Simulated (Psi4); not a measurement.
# CCSD(T)/def2-SVP (core potential) run of InCl2F (SMILES [F][In]([Cl])[Cl])

What is the vertical singlet–triplet gap of InCl2F at CCSD(T)/def2-SVP (core potential)? 

Program for the calculation: Psi4 1.11.

## Step 1: The system as given

InCl2F has 4 atoms, charge 0, and is taken as a singlet. SMILES: `[F][In]([Cl])[Cl]`. Geometry: relaxed at PBE0-D4/def2-TZVP.

Bond lengths: F1–In2 1.926 Å, In2–Cl3 2.285 Å, In2–Cl4 2.285 Å. Angles: F1–In2–Cl3 117.6°, F1–In2–Cl4 117.6°, Cl3–In2–Cl4 124.8°.

## Step 2: The energy at CCSD(T)/def2-SVP (core potential)

File cl2fin.json:

```json
{
 "schema_name": "qcschema_input",
 "schema_version": 1,
 "molecule": {
  "schema_name": "qcschema_molecule",
  "schema_version": 2,
  "symbols": ["F", "In", "Cl", "Cl"],
  "geometry": [0.43633776, 1.87479729, 3.17266119, 0.03609377, 0.01738548, 0.06727425, 2.26804929, -3.65340752, -0.37000838, -2.63560103, 1.64727426, -2.90828851],
  "molecular_charge": 0,
  "molecular_multiplicity": 1,
  "fix_symmetry": "c1",
  "fix_com": true,
  "fix_orientation": true
 },
 "driver": "energy",
 "model": {
  "method": "ccsd(t)",
  "basis": "def2-SVP"
 },
 "keywords": {
  "puream": true,
  "e_convergence": 1e-09,
  "d_convergence": 1e-08,
  "scf_type": "pk",
  "num_frozen_docc": 15
 }
}
```

On the command line:

```bash
$ psi4 --qcschema cl2fin.json -n 1 --memory 2200MB
```

stdout:

```text
[...]
    !!!  WARNING: ECP capability is in beta. Please check occupations closely.  !!!
[...]
  Running in c1 symmetry.
[...]
  Nuclear repulsion =  299.904224818262151
[...]
  Multiplicity = 1
[...]
  Nalpha       = 32
  Nbeta        = 32
[...]
    Number of basis functions: 76
[...]
   @RHF iter   1: -1207.29987161587906   -1.64871e+00   6.29360e-03 ADIIS/DIIS
[...]
   @RHF iter  11: -1207.40506841413207   -1.56888e-11   8.15545e-09 DIIS
[...]
    Orbital Energies [Eh]
    ---------------------
    Doubly Occupied:
       1A   -104.805161     2A   -104.805150     3A    -26.234535
       4A    -10.567473     5A    -10.567463     6A     -8.041967
       7A     -8.041956     8A     -8.039439     9A     -8.039429
      10A     -8.039284    11A     -8.039273    12A     -5.472787
      13A     -3.735147    14A     -3.730067    15A     -3.727427
      16A     -1.486464    17A     -1.150413    18A     -1.145672
      19A     -1.120423    20A     -1.118429    21A     -1.112683
      22A     -1.061873    23A     -1.054536    24A     -0.636228
      25A     -0.601999    26A     -0.598486    27A     -0.551425
      28A     -0.506198    29A     -0.489206    30A     -0.480290
      31A     -0.476216    32A     -0.472245
[...]
  @RHF Final Energy: -1207.40506841413207
   => Energetics <=
    Nuclear Repulsion Energy =            299.9042248182621506
    One-Electron Energy =               -2342.7198985687455206
    Two-Electron Energy =                 835.4106053363510682
    Total Energy =                      -1207.4050684141320744
[...]
 Multipole Moments:
 ------------------------------------------------------------------------------------
     Multipole            Electronic (a.u.)      Nuclear  (a.u.)        Total (a.u.)
 ------------------------------------------------------------------------------------
 L = 1.  Multiply by 2.5417464519 to convert [e a0] to [Debye]
 Dipole X            :          1.5140890           -1.5633706           -0.0492816
 Dipole Y            :         16.6371512          -16.8659947           -0.2288436
 Dipole Z            :         25.3821048          -25.7643372           -0.3822323
 Magnitude           :                                                    0.4482183
[...]
      * MP2 total energy                      = -1207.932456838169401
[...]
      * CCSD total energy                     = -1207.958709397101984
[...]
      * CCSD(T) total energy                  = -1207.970035776310624
[...]
```

The result, in JSON:

```text
{
 "driver": "energy",
 "model": {
  "method": "ccsd(t)",
  "basis": "def2-SVP"
 },
 "success": true,
 "return_result": -1207.9700357763106,
 "properties": {
  "calcinfo_nbasis": 76,
  "calcinfo_nmo": 76,
  "calcinfo_nalpha": 32,
  "calcinfo_nbeta": 32,
  "calcinfo_natom": 4,
  "nuclear_repulsion_energy": 299.90422481826215,
  "return_energy": -1207.9700357763106,
  "scf_one_electron_energy": -2342.7198985687455,
  "scf_two_electron_energy": 835.4106053363511,
  "scf_dipole_moment": [-0.04928156244881343, -0.22884357532364774, -0.3822323402718055],
  "scf_total_energy": -1207.405068414132,
  "scf_iterations": 11,
  "mp2_same_spin_correlation_energy": -0.14709095035179354,
  "mp2_opposite_spin_correlation_energy": -0.3802974736796375,
  "mp2_singles_energy": -1.9828555811618323e-28,
  "mp2_doubles_energy": -0.527388424031431,
  "mp2_correlation_energy": -0.527388424031431,
  "mp2_total_energy": -1207.9324568381694,
  "ccsd_same_spin_correlation_energy": -0.13645300858799425,
  "ccsd_opposite_spin_correlation_energy": -0.4171879743760848,
  "ccsd_singles_energy": 0.0,
  "ccsd_doubles_energy": -0.553640982964079,
  "ccsd_correlation_energy": -0.5536409829640792,
  "ccsd_total_energy": -1207.958709397102,
  "ccsd_iterations": 16,
  "ccsd_prt_pr_correlation_energy": -0.5649673621725935,
  "ccsd_prt_pr_total_energy": -1207.9700357763106
 }
}
```

Run time: 31 s. Hardware: 1 thread of Intel Xeon Platinum 8259CL at 2.50GHz (Skylake/Cascade Lake), shared host; peak memory 0.36 GiB.

## Step 3: The triplet

File calc.dat:

```
memory 2200 MB

molecule molecule1 {
  0 3
  F
  In 1 r2
  Cl 2 r3 1 a3
  Cl 2 r4 1 a4 3 d4

  r2 = 1.926496
  r3 = 2.285137
  a3 = 117.59728
  r4 = 2.285192
  a4 = 117.59429
  d4 = -179.99539
  symmetry c1
}

set globals {
  basis           def2-SVP
  reference       uhf
  puream          true
  e_convergence   1e-09
  d_convergence   1e-08
  scf_type        pk
  num_frozen_docc 15
  maxiter         100
}

energy_value = energy('ccsd(t)')
```

On the command line:

```bash
$ psi4 -n 1 calc.dat calc.out
```

calc.out:

```text
[...]
    !!!  WARNING: ECP capability is in beta. Please check occupations closely.  !!!
[...]
  Running in c1 symmetry.
[...]
  Nuclear repulsion =  299.904196486732303
[...]
  Multiplicity = 3
[...]
  Nalpha       = 33
  Nbeta        = 31
[...]
    Number of basis functions: 76
[...]
   @UHF iter   1: -1207.07977669880256   -1.50846e+00   6.10314e-03 DIIS/ADIIS
[...]
   @UHF iter  33: -1207.18093236315895   -1.65983e-11   7.01407e-09 DIIS
[...]
   @S^2 Observed:                2.027554848E+00
[...]
    Orbital Energies [Eh]
    ---------------------
    Alpha Occupied:
       1A   -104.856190     2A   -104.856162     3A    -26.183497
       4A    -10.620802     5A    -10.620773     6A     -8.106333
       7A     -8.106302     8A     -8.091003     9A     -8.090974
      10A     -8.088395    11A     -8.088367    12A     -5.415767
      13A     -3.673669    14A     -3.671177    15A     -3.665673
      16A     -1.446705    17A     -1.180822    18A     -1.175798
      19A     -1.061423    20A     -1.055147    21A     -1.054445
      22A     -1.052667    23A     -1.050841    24A     -0.650510
      25A     -0.591940    26A     -0.590376    27A     -0.556783
      28A     -0.552591    29A     -0.537800    30A     -0.535217
      31A     -0.528693    32A     -0.521460    33A     -0.232655
[...]
  @UHF Final Energy: -1207.18093236315895
   => Energetics <=
    Nuclear Repulsion Energy =            299.9041964867323031
    One-Electron Energy =               -2342.7129223444308082
    Two-Electron Energy =                 835.6277934945394463
    Total Energy =                      -1207.1809323631589450
  UHF NO Occupations:
  HONO-2 :   31  A 1.9901834
  HONO-1 :   32  A 1.0000000
[...]
 Multipole Moments:
 ------------------------------------------------------------------------------------
     Multipole            Electronic (a.u.)      Nuclear  (a.u.)        Total (a.u.)
 ------------------------------------------------------------------------------------
 L = 1.  Multiply by 2.5417464519 to convert [e a0] to [Debye]
 Dipole X            :          0.0013161           -0.0018540           -0.0005379
 Dipole Y            :         -0.0014971            0.0011830           -0.0003141
 Dipole Z            :        -11.9007796           13.0385119            1.1377323
 Magnitude           :                                                    1.1377325
[...]
      * MP2 total energy                      = -1207.711966344302482
[...]
      * CCSD total energy                     = -1207.744150928708450
[...]
      * CCSD(T) total energy                     = -1207.759755802719383
[...]
```

It took 2.2 min on 1 thread of Intel Xeon Platinum 8259CL at 2.50GHz (Skylake/Cascade Lake), shared host; peak memory 0.4 GiB.

## Step 4: Summary of results

Level: CCSD(T)/def2-SVP (core potential), 15 core orbitals frozen.

```
                                                           quantity           value
                                              singlet: total energy  -1207.97004 Eh
                       singlet: HOMO energy (Hartree–Fock orbitals)       -12.85 eV
                       singlet: LUMO energy (Hartree–Fock orbitals)         0.64 eV
                     singlet: HOMO–LUMO gap (Hartree–Fock orbitals)        13.49 eV
              singlet: correlation energy (15 core orbitals frozen)      -565.0 mEh
                                            singlet: (T) correction      -11.33 mEh
                                             singlet: T1 diagnostic           0.012
                                              triplet: total energy  -1207.75976 Eh
triplet: HOMO energy (Hartree–Fock orbitals) (highest over α and β)        -6.33 eV
 triplet: LUMO energy (Hartree–Fock orbitals) (lowest over α and β)        -4.86 eV
              triplet: correlation energy (15 core orbitals frozen)      -578.8 mEh
                                            triplet: (T) correction      -15.60 mEh
                         triplet: ⟨S²⟩ of the reference determinant           2.028
                                             triplet: T1 diagnostic           0.032
                   vertical energy of the triplet above the singlet        5.722 eV
```

In words: At this shape the triplet lies 5.72 eV (132 kcal/mol) above the singlet. The triples (singlet) make up 2.0 % of the correlation energy. The triples (triplet) make up 2.7 % of the correlation energy.
